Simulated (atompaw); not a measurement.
# Pseudopotential generation for zinc: PAW (atompaw), PBE

Do these settings give a usable potential? It is generated, then checked for scattering, ghosts and hardness.

Program: atompaw 4.2.0.5. Reference atom: PBE, scalar-relativistic, spherical and spin-unpolarised. All values are calculated.

## Step 1: The design

Typed settings, in words:

```
element                 : zinc (Zn, Z = 30)
type                    : PAW
frozen core             : [Ar]
valence charge          : 12
reference configuration : 3d10 4s2 4p0
partial waves           : 4s (bound); 4s channel at 0.1 Ry; 4p (bound, empty); 4p channel at 2.5 Ry; 3d (bound); 3d channel at -0.35 Ry
local potential         : vpsmatchnc scheme with l = 3 at 1 Ry, radius 2.05 bohr
core correction         : smooth core density matched at 1.45 bohr
augmentation charge     : besselshape compensation charge, radius 2.00 bohr; PAW radius 2.45 bohr; waves and projectors: bloechl
```

The nodes and maxima of the atom's own shells, from an earlier all-electron run, set the scale for the radii.

All-electron outer shells of the reference configuration (PBE, scalar-relativistic, ld1.x):

```tsv
shell	level (eV)	outermost node (bohr)	outermost maximum (bohr)
3s	-129.23	0.28	0.59
3p	-83.40	0.25	0.59
3d	-10.14	–	0.57
4s	-5.98	0.85	2.09
4p	-1.12	0.92	3.08
```

## Step 2: Generating the potential

File Zn.input:

```
Zn 30
GGA-PBE scalarrelativistic loggrid 1500 logderivrange -3 5 201
4 4 3 0 0 0
4 1 0
0 0 0
c
c
c
v
c
c
v
v
2
2.45 2.00 2.05 1.45
y
0.1
n
y
2.5
n
y
-0.35
n
bloechl besselshape
3 1 vpsmatchnc
PWSCFOUT
UPFDX 0.0125d0 UPFXMIN -7.d0 UPFZMESH 30.d0
END
```

On the command line:

```
$ atompaw < Zn.input > Zn.log
```

What the program wrote to the file Zn (summary file):

```text
 Completed calculations for Zn (AE)

 Exchange-correlation type: GGA, Perdew-Burke-Ernzerhof

 Radial integration grid is logarithmic 
 r0 =   2.7940573E-04 h =   8.3821719E-03   n =      1500 rmax =   8.0000000E+01

 Scalar relativistic calculation

 AEatom converged in  35 iterations
   nz     =  30.00
   delta  =       9.608577959265E-17

 All Electron Orbital energies:         
  n  l      occupancy      energy
  1  0      2.0000000E+00 -7.0012894E+02
  2  0      2.0000000E+00 -8.5135850E+01
  3  0      2.0000000E+00 -9.4984032E+00
  4  0      2.0000000E+00 -4.3943888E-01
  2  1      6.0000000E+00 -7.3794732E+01
  3  1      6.0000000E+00 -6.1299703E+00
  4  1      0.0000000E+00 -8.1992200E-02
  3  2      1.0000000E+01 -7.4530839E-01

 Total energy
   Total                    :    -3592.03754354119701

 ---
 Completed calculations for Zn (SC)

 Exchange-correlation type: GGA, Perdew-Burke-Ernzerhof

 Radial integration grid is logarithmic 
 r0 =   2.7940573E-04 h =   8.3821719E-03   n =      1500 rmax =   8.0000000E+01

 Scalar relativistic calculation

 SCatom converged in   2 iterations
   nz     =  30.00
   delta  =       4.983138604742E-17

 Valence Electron Orbital energies:         
  n  l      occupancy      energy
   4  0      2.0000000E+00 -4.3943888E-01
   4  1      0.0000000E+00 -8.1992199E-02
   3  2      1.0000000E+01 -7.4530839E-01

 Total energy
   Total                    :    -3592.03754355156752
   Valence                  :     -243.75144039798184

 PAW parameters: 
       lmax =            2
         rc =    2.4677716066157673     
        irc =         1085
   rc_shape =    2.0011757162987696     
    rc_vloc =    2.0521434842839721     
    rc_core =    1.4552241739300231     
   Vloc: VPS match (norm-conservation) with l= 3;e=   1.0000E+00
   Projector type: Bloechl + Gram-Schmidt ortho.
   Bessel compensation charge shape zeroed at   2.0012E+00

 Number of basis functions     6
 No.   n  nodes  l      Energy         Cp coeff         Occ
  1    4    3    0   -0.4394389E+00 -0.1083199E+02  0.2000000E+01
  2  999    4    0    0.1000000E+00 -0.9578223E+00  0.0000000E+00
  3    4    2    1   -0.8199220E-01 -0.6956076E+01  0.0000000E+00
  4  999    3    1    0.2500000E+01 -0.9622048E+01  0.0000000E+00
  5    3    0    2   -0.7453084E+00  0.6527811E+01  0.1000000E+02
  6  999    1    2   -0.3500000E+00  0.8682142E+01  0.0000000E+00

 Eigenvalues of overlap operator (in the basis of projectors):
    1        1.07618213E-04
    2        2.56888901E-03
    3        5.83273163E-01
    4        8.47142625E-01
    5        5.36822823E+00
    6        1.75982759E+01

 Orbital leakage outside PAW augmentation regions
   orb  is_core?  %out_of_sphere
   1 0    T           0.00
   2 0    T           0.00
   3 0    T           0.00
   4 0    F          50.15
   2 1    T          -0.00
   3 1    T           0.02
   4 1    F          82.99
   3 2    F           1.99

 Summary of PAW energies
   Total valence energy     :   -243.75144663921412
   Smooth energy            :     10.65383252091555
   One center               :   -254.40527916012968
   Smooth kinetic           :     22.23504008968135
   Vloc energy              :     -8.79471002431537
   Smooth exch-corr         :     -8.10374978050435
   One-center xc            :   -134.91877816440288
```

It took 3.6 s on 1 thread of Intel Xeon 6975P-C, shared host.

All-electron and pseudo partial waves u(r) = r·R(r), from the program's wave files:

| r (bohr) | 4p AE | 4p PS |
| --- | --- | --- |
| 0.094 | 0.0878 | 0.0047 |
| 0.188 | 0.0561 | 0.0182 |
| 0.283 | -0.0405 | 0.0391 |
| 0.377 | -0.1176 | 0.0648 |
| 0.471 | -0.1538 | 0.0929 |
| 0.565 | -0.1536 | 0.1213 |
| 0.660 | -0.1277 | 0.1485 |
| 0.754 | -0.0872 | 0.1730 |
| 0.848 | -0.0393 | 0.1948 |
| 0.942 | 0.0111 | 0.2141 |
| 1.037 | 0.0616 | 0.2316 |
| 1.131 | 0.1095 | 0.2476 |
| 1.225 | 0.1544 | 0.2629 |
| 1.319 | 0.1958 | 0.2783 |
| 1.413 | 0.2337 | 0.2940 |
| 1.508 | 0.2684 | 0.3106 |
| 1.602 | 0.2993 | 0.3275 |
| 1.696 | 0.3271 | 0.3450 |
| 1.790 | 0.3519 | 0.3625 |
| 1.885 | 0.3741 | 0.3799 |
| 1.979 | 0.3935 | 0.3963 |
| 2.073 | 0.4105 | 0.4116 |
| 2.167 | 0.4252 | 0.4256 |
| 2.262 | 0.4381 | 0.4381 |
| 2.356 | 0.4488 | 0.4489 |
| 2.450 | 0.4579 | 0.4579 |

## Step 3: Logarithmic derivatives

Taken from the files of the generation run. The phase is arctan(r·u′/u) with u = r·R, unwrapped, with energies in Ry. A pole is an energy at which the radial function vanishes at the test radius. The pseudo phase is shifted by a multiple of π to meet the all-electron one at the reference energy. Levels narrower than the energy grid can be missing from the poles. Where the grid stepped over a known ghost or core level, its pole and its step of π were put in at the level's energy. The last column is the largest difference on the grid between −1 and +1 Ry.

| channel | radius (bohr) | reference (Ry) | poles AE | poles PS | window around the reference with phases within 0.05 rad (Ry) | largest difference near zero (rad) |
| --- | --- | --- | --- | --- | --- | --- |
| s | 2.47 | -0.44 | 1.24 | -0.71, 1.25 | -0.7 to 3.3 | 3.134 |
| p | 2.47 | -0.08 | 2.37 | 2.37 | the whole range | 0.000 |
| d | 2.47 | -0.75 | -0.66, 4.42 | -0.66, 4.96 | below 1.6 | 0.004 |

Phases (rad) along the scan:

| E (Ry) | s AE | s PS | d AE | d PS |
| --- | --- | --- | --- | --- |
| -3.00 | 1.288 | 4.426 | 1.347 | 1.348 |
| -2.52 | 1.247 | 4.385 | 1.328 | 1.329 |
| -2.04 | 1.184 | 4.321 | 1.302 | 1.302 |
| -1.56 | 1.069 | 4.206 | 1.259 | 1.260 |
| -1.08 | 0.801 | 3.937 | 1.139 | 1.139 |
| -0.60 | -0.035 | -0.033 | -1.678 | -1.678 |
| -0.12 | -1.028 | -1.028 | -1.886 | -1.886 |
| 0.36 | -1.363 | -1.363 | -2.002 | -2.002 |
| 0.84 | -1.502 | -1.501 | -2.183 | -2.179 |
| 1.32 | -1.583 | -1.580 | -2.585 | -2.562 |
| 1.80 | -1.643 | -1.636 | -3.462 | -3.388 |
| 2.28 | -1.696 | -1.683 | -4.143 | -4.083 |
| 2.76 | -1.752 | -1.728 | -4.420 | -4.377 |
| 3.24 | -1.822 | -1.778 | -4.553 | -4.516 |
| 3.72 | -1.926 | -1.837 | -4.634 | -4.598 |
| 4.20 | -2.119 | -1.916 | -4.691 | -4.652 |
| 4.68 | -2.582 | -2.035 | -4.736 | -4.693 |

## Step 4: Plane-wave convergence, by spherical Bessel functions

A separate test, outside the generator: the pseudo-atom's Hamiltonian at the reference potential is diagonalised in spherical Bessel functions j_l(qr) that vanish at 20 bohr, with q² up to the cutoff.

All-electron valence levels (Ry): 4s -0.4394, 4p -0.0820, 3d -0.7453. The lowest levels of each channel (Ry) by cutoff; the last column sums, over occupied levels, occupation times the distance from the level at 400 Ry. A positive value at high cutoff is not a bound level.

| cutoff (Ry) | s #1 | s #2 | p #1 | d #1 | f #1 | Σ f·Δε (mRy) |
| --- | --- | --- | --- | --- | --- | --- |
| 8 | -0.4372 | 0.0049 | -0.0732 | -0.1579 | 0.1142 | 5878.3 |
| 12 | -0.4383 | 0.0048 | -0.0758 | -0.4255 | 0.1142 | 3200.7 |
| 21 | -0.4395 | 0.0047 | -0.0805 | -0.6469 | 0.1142 | 984.0 |
| 30 | -0.4395 | 0.0047 | -0.0817 | -0.7113 | 0.1142 | 340.5 |
| 45 | -0.4395 | 0.0044 | -0.0819 | -0.7415 | 0.1142 | 38.3 |
| 55 | -0.5026 | -0.4392 | -0.0820 | -0.7445 | 0.1142 | 8.1 |
| 80 | -0.6989 | -0.4394 | -0.0820 | -0.7453 | 0.1142 | 0.4 |
| 100 | -0.7078 | -0.4394 | -0.0820 | -0.7453 | 0.1142 | 0.0 |
| 400 | -0.7083 | -0.4394 | -0.0820 | -0.7453 | 0.1142 | 0.0 |

The sum stays within 10 mRy from 55 Ry and within 1 mRy from 80 Ry. The sum leaves out empty levels, which can need more. Ghost test: ghost state, bound below the all-electron valence or empty levels of the same l: s at -9.6 eV.

## Step 5: Results

```
                                                quantity                     value
               cutoffs for 10 and 1 mRy, occupied levels           55 Ry and 80 Ry
                                            bound ghosts             s at -9.64 eV
largest phase difference near zero energy, channels read                 3.134 rad
         lowest eigenvalue of the overlap (Bessel basis)                 0.000 (s)
        share of valence orbitals outside the PAW sphere  4s 50 %, 4p 83 %, 3d 2 %
                                                UPF file                   written
```

**Reading.** It has a bound ghost (s), a state that the atom doesn't have, and that rules the file out. The overlap operator is nearly singular (0.000). The potential is of middling hardness: the looser tolerance needs 55 Ry. The slowest occupied level is 3d: taken alone it needs 55 Ry to come within 1 mRy, against 15 Ry for 4s. Near zero energy the largest phase difference among the channels read is 3.13 rad, in the s channel. A step near π is an extra or missing state, not a misfit of shape. The pseudo curves have a pole with no partner nearby in the atom's: s at -0.71 Ry. All of this concerns the isolated atom, not yet a solid.
